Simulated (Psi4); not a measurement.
# triplet CH7BSi2: levels of theory compared

We compute a comparison of 3 runs (UB3LYP/6-31G*, UHSE06/6-31G*) of triplet CH7BSi2. 

The results are computed with Psi4 1.11.

**1. The structure to begin with**

CH7BSi2: 11 atoms, total charge 0, spin state triplet. SMILES of the parent species: `CB1[SiH2][SiH2]1`. Geometry: relaxed at PBE0-D4/def2-TZVP. That shape belongs to the parent species and isn't relaxed for this state.

Bond lengths: C1–B2 1.566 Å, B2–Si3 1.907 Å, B2–Si4 1.907 Å, C1–H5 1.092 Å, C1–H6 1.099 Å, C1–H7 1.092 Å, Si3–H8 1.482 Å, Si3–H9 1.489 Å, Si4–H10 1.489 Å, Si4–H11 1.482 Å. Some angles: C1–B2–Si3 130.2°, C1–B2–Si4 130.2°, Si3–B2–Si4 83.2°, B2–C1–H5 114.1°, B2–C1–H6 106.3°, B2–C1–H7 114.1°, B2–Si3–H8 124.3°, B2–Si3–H9 125.0°, B2–Si4–H10 124.9°, B2–Si4–H11 124.3°. A long bond or contact: Si3–Si4 2.531 Å.

**2. Energy and gradient at UB3LYP/6-31G(d) (spherical functions) (run 1)**

The input, ch7bsi2.xyz:

```xyz
11
CH7BSi2
C     -0.263900     1.793500     0.099500
B     -0.450600     0.243000    -0.016600
Si     0.018800    -1.148600     1.199400
Si     0.210300    -0.982900    -1.318800
H      0.165600     2.121800     1.048800
H     -1.271300     2.229100     0.051100
H      0.301000     2.238000    -0.723000
H     -0.479200    -2.541300     1.107000
H      0.876900    -0.975400     2.403900
H      1.239000    -0.662800    -2.346600
H     -0.281200    -2.371200    -1.484200
```

The input, calc.py:

```python
import psi4

psi4.set_memory(2200000000)
psi4.set_num_threads(1)
psi4.set_output_file('ch7bsi2.out', False)

with open('ch7bsi2.xyz') as f:
    atoms = ''.join(f.readlines()[2:])
m = psi4.geometry('0 3\n' + atoms + 'symmetry c1\nno_reorient\nno_com')

options = {'basis': '6-31G*', 'reference': 'uks', 'puream': True, 'e_convergence': 1e-09, 'd_convergence': 1e-08, 'scf_type': 'pk', 'dft_radial_points': 99, 'dft_spherical_points': 590, 'maxiter': 100}
psi4.set_options(options)

energy_value, wavefunction = psi4.gradient('B3LYP', molecule=m, return_wfn=True)
psi4.oeprop(wavefunction, 'MAYER_INDICES', 'DIPOLE', 'LOWDIN_CHARGES')
print('gradient / Eh bohr^-1')
print(energy_value.np.round(6))
print(f'energy = {wavefunction.energy():.10f} Eh')
```

The run is started by

```console
$ python calc.py
```

ch7bsi2.out:

```text
[...]
  Running in c1 symmetry.
[...]
  Nuclear repulsion =  181.476428428229070
[...]
  Multiplicity = 3
[...]
  Nalpha       = 24
  Nbeta        = 22
[...]
    Number of basis functions: 78
[...]
   @UKS iter   1:  -645.65061614406864   -9.68559e-02   9.12972e-03 ADIIS/DIIS
[...]
   @UKS iter  17:  -645.97543915962569   -1.94973e-10   9.41698e-09 DIIS
[...]
   @S^2 Observed:                2.005587658E+00
[...]
    Orbital Energies [Eh]
    ---------------------
    Alpha Occupied:
       1A    -66.127380     2A    -66.127340     3A    -10.144218
       4A     -6.709410     5A     -5.291963     6A     -5.291932
       7A     -3.655285     8A     -3.655196     9A     -3.647928
      10A     -3.647849    11A     -3.645835    12A     -3.645763
      13A     -0.683460    14A     -0.604735    15A     -0.510019
      16A     -0.436473    17A     -0.392004    18A     -0.390643
      19A     -0.382416    20A     -0.348477    21A     -0.329116
      22A     -0.259085    23A     -0.257067    24A     -0.120044
    Alpha Virtual:
      25A     -0.064622    26A      0.016474    27A      0.046254
[...]
  @UKS Final Energy:  -645.97543915962569
   => Energetics <=
    Nuclear Repulsion Energy =            181.4764284282290703
    One-Electron Energy =               -1251.7218245180315535
    Two-Electron Energy =                 467.8159375611431869
    DFT Exchange-Correlation Energy =     -43.5459806309664330
    Empirical Dispersion Energy =           0.0000000000000000
    VV10 Nonlocal Energy =                  0.0000000000000000
    Total Energy =                       -645.9754391596256937
  UHF NO Occupations:
  HONO-2 :   22  A 1.9988095
  HONO-1 :   23  A 1.0000000
[...]
  -Total Gradient:
     Atom            X                  Y                   Z
    ------   -----------------  -----------------  -----------------
       1        0.020997842220    -0.009717676750     0.000878232295
       2        0.003413127761    -0.003667258154     0.000150298883
       3       -0.002777280771     0.004610740294    -0.020477396358
       4       -0.005767380373     0.001815628476     0.020131258365
       5       -0.002528052468     0.000165898772    -0.001060423214
       6        0.000349767476    -0.009322207688    -0.000580811410
       7       -0.002695334087     0.000026233181     0.000730990982
       8        0.005602295725     0.001942646934    -0.008906781876
       9       -0.010552078296     0.006542447824     0.002241522937
      10       -0.010175684122     0.006894380275    -0.002915712281
      11        0.004138302793     0.000707330731     0.009809113364
[...]
 Multipole Moments:
 ------------------------------------------------------------------------------------
     Multipole            Electronic (a.u.)      Nuclear  (a.u.)        Total (a.u.)
 ------------------------------------------------------------------------------------
 L = 1.  Multiply by 2.5417464519 to convert [e a0] to [Debye]
 Dipole X            :          0.2947486           -0.1477766            0.1469720
 Dipole Y            :         33.4226062          -33.6877697           -0.2651635
 Dipole Z            :          2.0725661           -2.0798326           -0.0072665
 Magnitude           :                                                    0.3032577
[...]
```

The script printed:

```text
gradient / Eh bohr^-1
[[ 2.0998e-02 -9.7180e-03  8.7800e-04]
 [ 3.4130e-03 -3.6670e-03  1.5000e-04]
 [-2.7770e-03  4.6110e-03 -2.0477e-02]
 [-5.7670e-03  1.8160e-03  2.0131e-02]
 [-2.5280e-03  1.6600e-04 -1.0600e-03]
 [ 3.5000e-04 -9.3220e-03 -5.8100e-04]
 [-2.6950e-03  2.6000e-05  7.3100e-04]
 [ 5.6020e-03  1.9430e-03 -8.9070e-03]
 [-1.0552e-02  6.5420e-03  2.2420e-03]
 [-1.0176e-02  6.8940e-03 -2.9160e-03]
 [ 4.1380e-03  7.0700e-04  9.8090e-03]]
energy = -645.9754391596 Eh
```

Wall time 38 s (1 thread of Intel Xeon 6975P-C (Granite Rapids), shared host); peak memory 1.4 GiB.

**3. Energy and forces at UHSE06/6-31G(d) (spherical functions) (run 2)**

The input, calc.py:

```python
import psi4

psi4.set_memory('2200 MB')
psi4.set_num_threads(1)
psi4.core.set_output_file('output.dat', False)

geom = psi4.geometry("""
0 3
C
B 1 1.56601
Si 2 1.90671 1 130.23951
Si 2 1.906658 1 130.23309 3 -120.77895
H 1 1.092438 2 114.13197 4 -123.68006
H 1 1.09861 5 106.23887 2 116.74559
H 1 1.092336 5 109.19011 6 114.19403
H 3 1.481943 2 124.29123 1 165.73059
H 3 1.489011 8 110.69604 4 -144.61722
H 4 1.48898 2 124.93817 1 11.18595
H 4 1.481994 10 110.70012 2 177.3169
symmetry c1
""")

options = {'basis': '6-31G*', 'reference': 'uks', 'puream': True, 'e_convergence': 1e-09, 'd_convergence': 1e-08, 'scf_type': 'pk', 'dft_radial_points': 99, 'dft_spherical_points': 590, 'maxiter': 100}
psi4.set_options(options)

e, wfn = psi4.gradient('HSE06', return_wfn=True)
psi4.oeprop(wfn, 'MULLIKEN_CHARGES', 'QUADRUPOLE', 'DIPOLE', title='HSE06')
print('gradient / Eh bohr^-1')
print(e.np.round(6))
print(f'energy = {wfn.energy():.10f} Eh')
```

The run is started by

```console
$ python calc.py
```

output.dat:

```text
[...]
  Running in c1 symmetry.
[...]
  Nuclear repulsion =  181.476423086420567
[...]
  Multiplicity = 3
[...]
  Nalpha       = 24
  Nbeta        = 22
[...]
    Number of basis functions: 78
[...]
   @UKS iter   1:  -645.33402587149408   -6.78000e-02   8.81595e-03 DIIS/ADIIS
[...]
   @UKS iter  17:  -645.63996925233266   -6.03677e-11   6.07992e-09 DIIS
[...]
   @S^2 Observed:                2.008796212E+00
[...]
  @UKS Final Energy:  -645.63996925233266
   => Energetics <=
    Nuclear Repulsion Energy =            181.4764230864205672
    One-Electron Energy =               -1251.7706158270757442
    Two-Electron Energy =                 465.9464435820118524
    DFT Exchange-Correlation Energy =     -41.2922200936892168
    Empirical Dispersion Energy =           0.0000000000000000
    VV10 Nonlocal Energy =                  0.0000000000000000
    Total Energy =                       -645.6399692523326621
  UHF NO Occupations:
  HONO-2 :   22  A 1.9979300
  HONO-1 :   23  A 1.0000000
[...]
  -Total Gradient:
     Atom            X                  Y                   Z
    ------   -----------------  -----------------  -----------------
       1       -0.018913147400    -0.010654924203     0.006496862250
       2       -0.004222956412    -0.002564612412     0.005299037902
       3       -0.003884780699     0.016980315271    -0.002241737470
       4        0.012432211801    -0.011978161221    -0.002120419450
       5        0.001843126953     0.001700866494    -0.000272935764
       6       -0.000794345718    -0.000457222045     0.008552334683
       7        0.002456612055     0.000678905284    -0.000247964745
       8       -0.008832068835     0.005345673875    -0.002689475896
       9        0.011038114341     0.003601246972    -0.005041225807
      10        0.008766359554     0.007635546797    -0.005052183814
      11        0.000102891592    -0.010292213873    -0.002680538911
[...]
 Multipole Moments:
 ------------------------------------------------------------------------------------
     Multipole            Electronic (a.u.)      Nuclear  (a.u.)        Total (a.u.)
 ------------------------------------------------------------------------------------
 L = 1.  Multiply by 2.5417464519 to convert [e a0] to [Debye]
 Dipole X            :          0.5054194           -0.6714766           -0.1660572
 Dipole Y            :          0.2894815           -0.3826344           -0.0931529
 Dipole Z            :          2.4543632           -2.2014142            0.2529490
 Magnitude           :                                                    0.3166001
 L = 2.  Multiply by 1.3450342976 to convert [e a0^2] to [Debye ang]
 Quadrupole XX       :       -109.0665229           77.8547273          -31.2117956
 Quadrupole XY       :         79.0174047          -79.9998263           -0.9824216
[...]
  Mulliken Charges: (a.u.)
   Center  Symbol    Alpha    Beta     Spin     Total
       1     C     3.30157  3.34858 -0.04702 -0.65015
       2     B     2.98734  2.08844  0.89891 -0.07578
       3    SI     7.20057  6.63686  0.56371  0.16257
       4    SI     7.19915  6.63777  0.56137  0.16308
       5     H     0.41510  0.40744  0.00766  0.17746
       6     H     0.42842  0.39450  0.03392  0.17707
       7     H     0.41512  0.40736  0.00776  0.17752
       8     H     0.51346  0.51788 -0.00442 -0.03134
       9     H     0.51281  0.52171 -0.00891 -0.03452
      10     H     0.51298  0.52160 -0.00862 -0.03458
      11     H     0.51349  0.51785 -0.00437 -0.03134
[...]
```

On the terminal:

```text
gradient / Eh bohr^-1
[[-0.018913 -0.010655  0.006497]
 [-0.004223 -0.002565  0.005299]
 [-0.003885  0.01698  -0.002242]
 [ 0.012432 -0.011978 -0.00212 ]
 [ 0.001843  0.001701 -0.000273]
 [-0.000794 -0.000457  0.008552]
 [ 0.002457  0.000679 -0.000248]
 [-0.008832  0.005346 -0.002689]
 [ 0.011038  0.003601 -0.005041]
 [ 0.008766  0.007636 -0.005052]
 [ 0.000103 -0.010292 -0.002681]]
energy = -645.6399692523 Eh
```

Wall time 78 s (1 thread of Intel Xeon 6975P-C (Granite Rapids), shared host); peak memory 1.5 GiB.

**4. The energy at UB3LYP/6-31G(d) (Cartesian functions) (run 3)**

The input, input.json:

```json
{
 "schema_name": "qcschema_input",
 "schema_version": 1,
 "molecule": {
  "schema_name": "qcschema_molecule",
  "schema_version": 2,
  "symbols": ["C", "B", "Si", "Si", "H", "H", "H", "H", "H", "H", "H"],
  "geometry": [-0.49869872, 3.3892238, 0.18802775, -0.85151059, 0.45920345, -0.03136945, 0.03552685, -2.17053943, 2.26653751, 0.3974094, -1.85741181, -2.49217081, 0.31293865, 4.00962089, 1.98194476, -2.40240882, 4.2123885, 0.096565, 0.56880756, 4.22920707, -1.36627199, -0.90555676, -4.802361, 2.09192682, 1.65710084, -1.84323886, 4.54271263, 2.34137067, -1.25251048, -4.43443132, -0.53139099, -4.48091859, -2.80473151],
  "molecular_charge": 0,
  "molecular_multiplicity": 3,
  "fix_symmetry": "c1",
  "fix_com": true,
  "fix_orientation": true
 },
 "driver": "energy",
 "model": {
  "method": "b3lyp",
  "basis": "6-31G*"
 },
 "keywords": {
  "reference": "uks",
  "puream": false,
  "e_convergence": 1e-09,
  "d_convergence": 1e-08,
  "scf_type": "pk",
  "dft_radial_points": 99,
  "dft_spherical_points": 590,
  "maxiter": 100,
  "scf_properties": ["QUADRUPOLE", "MAYER_INDICES", "WIBERG_LOWDIN_INDICES"]
 }
}
```

The run is started by

```console
$ psi4 --qcschema input.json -n 1 --memory 2200MB
```

stdout:

```text
[...]
  Running in c1 symmetry.
[...]
  Nuclear repulsion =  181.476428613285634
[...]
  Multiplicity = 3
[...]
  Nalpha       = 24
  Nbeta        = 22
[...]
    Number of basis functions: 82
[...]
   @UKS iter   1:  -645.65482503568569   -9.82429e-02   8.79900e-03 ADIIS/DIIS
[...]
   @UKS iter  17:  -645.98011762942883   -1.94404e-10   8.75870e-09 DIIS
[...]
   @S^2 Observed:                2.005603922E+00
[...]
    Orbital Energies [Eh]
    ---------------------
    Alpha Occupied:
       1A    -66.142167     2A    -66.142124     3A    -10.152142
       4A     -6.716422     5A     -5.295334     6A     -5.295304
       7A     -3.659233     8A     -3.659142     9A     -3.651880
      10A     -3.651800    11A     -3.649787    12A     -3.649716
      13A     -0.683476    14A     -0.604736    15A     -0.510015
      16A     -0.436497    17A     -0.391978    18A     -0.390584
      19A     -0.382378    20A     -0.348475    21A     -0.329093
      22A     -0.259081    23A     -0.257074    24A     -0.120041
    Alpha Virtual:
      25A     -0.064647    26A      0.016457    27A      0.046192
[...]
  @UKS Final Energy:  -645.98011762942883
   => Energetics <=
    Nuclear Repulsion Energy =            181.4764286132856341
    One-Electron Energy =               -1251.6050957508659849
    Two-Electron Energy =                 467.6607558860653171
    DFT Exchange-Correlation Energy =     -43.5122063779137065
    Empirical Dispersion Energy =           0.0000000000000000
    VV10 Nonlocal Energy =                  0.0000000000000000
    Total Energy =                       -645.9801176294287188
  UHF NO Occupations:
  HONO-2 :   22  A 1.9988052
  HONO-1 :   23  A 1.0000000
[...]
 Multipole Moments:
 ------------------------------------------------------------------------------------
     Multipole            Electronic (a.u.)      Nuclear  (a.u.)        Total (a.u.)
 ------------------------------------------------------------------------------------
 L = 1.  Multiply by 2.5417464519 to convert [e a0] to [Debye]
 Dipole X            :          0.2943672           -0.1477766            0.1465905
 Dipole Y            :         33.4219564          -33.6877698           -0.2658134
 Dipole Z            :          2.0724900           -2.0798326           -0.0073426
 Magnitude           :                                                    0.3036436
 L = 2.  Multiply by 1.3450342976 to convert [e a0^2] to [Debye ang]
 Quadrupole XX       :        -54.4517900           22.8697534          -31.5820367
 Quadrupole XY       :         29.5342580          -29.2266099            0.3076480
[...]
```

The result, in JSON:

```text
{
 "driver": "energy",
 "model": {
  "method": "b3lyp",
  "basis": "6-31G*"
 },
 "success": true,
 "return_result": -645.9801176294288,
 "properties": {
  "calcinfo_nbasis": 82,
  "calcinfo_nmo": 82,
  "calcinfo_nalpha": 24,
  "calcinfo_nbeta": 22,
  "calcinfo_natom": 11,
  "nuclear_repulsion_energy": 181.47642861328563,
  "return_energy": -645.9801176294288,
  "scf_one_electron_energy": -1251.605095750866,
  "scf_two_electron_energy": 467.6607558860653,
  "scf_xc_energy": -43.51220637791371,
  "scf_dipole_moment": [0.14659054004867955, -0.26581335387299276, -0.007342560813495602],
  "scf_total_energy": -645.9801176294288,
  "scf_iterations": 17
 }
}
```

Run time: 34 s. Hardware: 1 thread of Intel Xeon 6975P-C (Granite Rapids), shared host; peak memory 1.5 GiB.

**5. All runs side by side**

```csv
run,level,task,Cartesian functions,energy (Eh),dipole moment (D),HOMO energy (eV),⟨S²⟩,wall time
1,UB3LYP/6-31G* (spherical functions),gradient,no,-645.975439,0.77,-3.27,2.006,38 s
2,UHSE06/6-31G* (spherical functions),gradient,no,-645.639969,0.80,-3.21,2.009,78 s
3,UB3LYP/6-31G* (Cartesian functions),energy,yes,-645.980118,0.77,-3.27,2.006,34 s
```

**6. What came out**

```
                                 quantity          value
                      run 3: total energy  -645.98012 Eh
                     run 3: dipole moment         0.77 D
run 3: HOMO energy (highest over α and β)       -3.27 eV
                              run 3: ⟨S²⟩          2.006
```

**Reading.** The dipole moment (its size) runs from 0.77 D (UB3LYP/6-31G*) to 0.80 D (UHSE06/6-31G*). Totals of different functionals can't be ranked against each other. All runs together took 2.5 min, the longest 78 s.
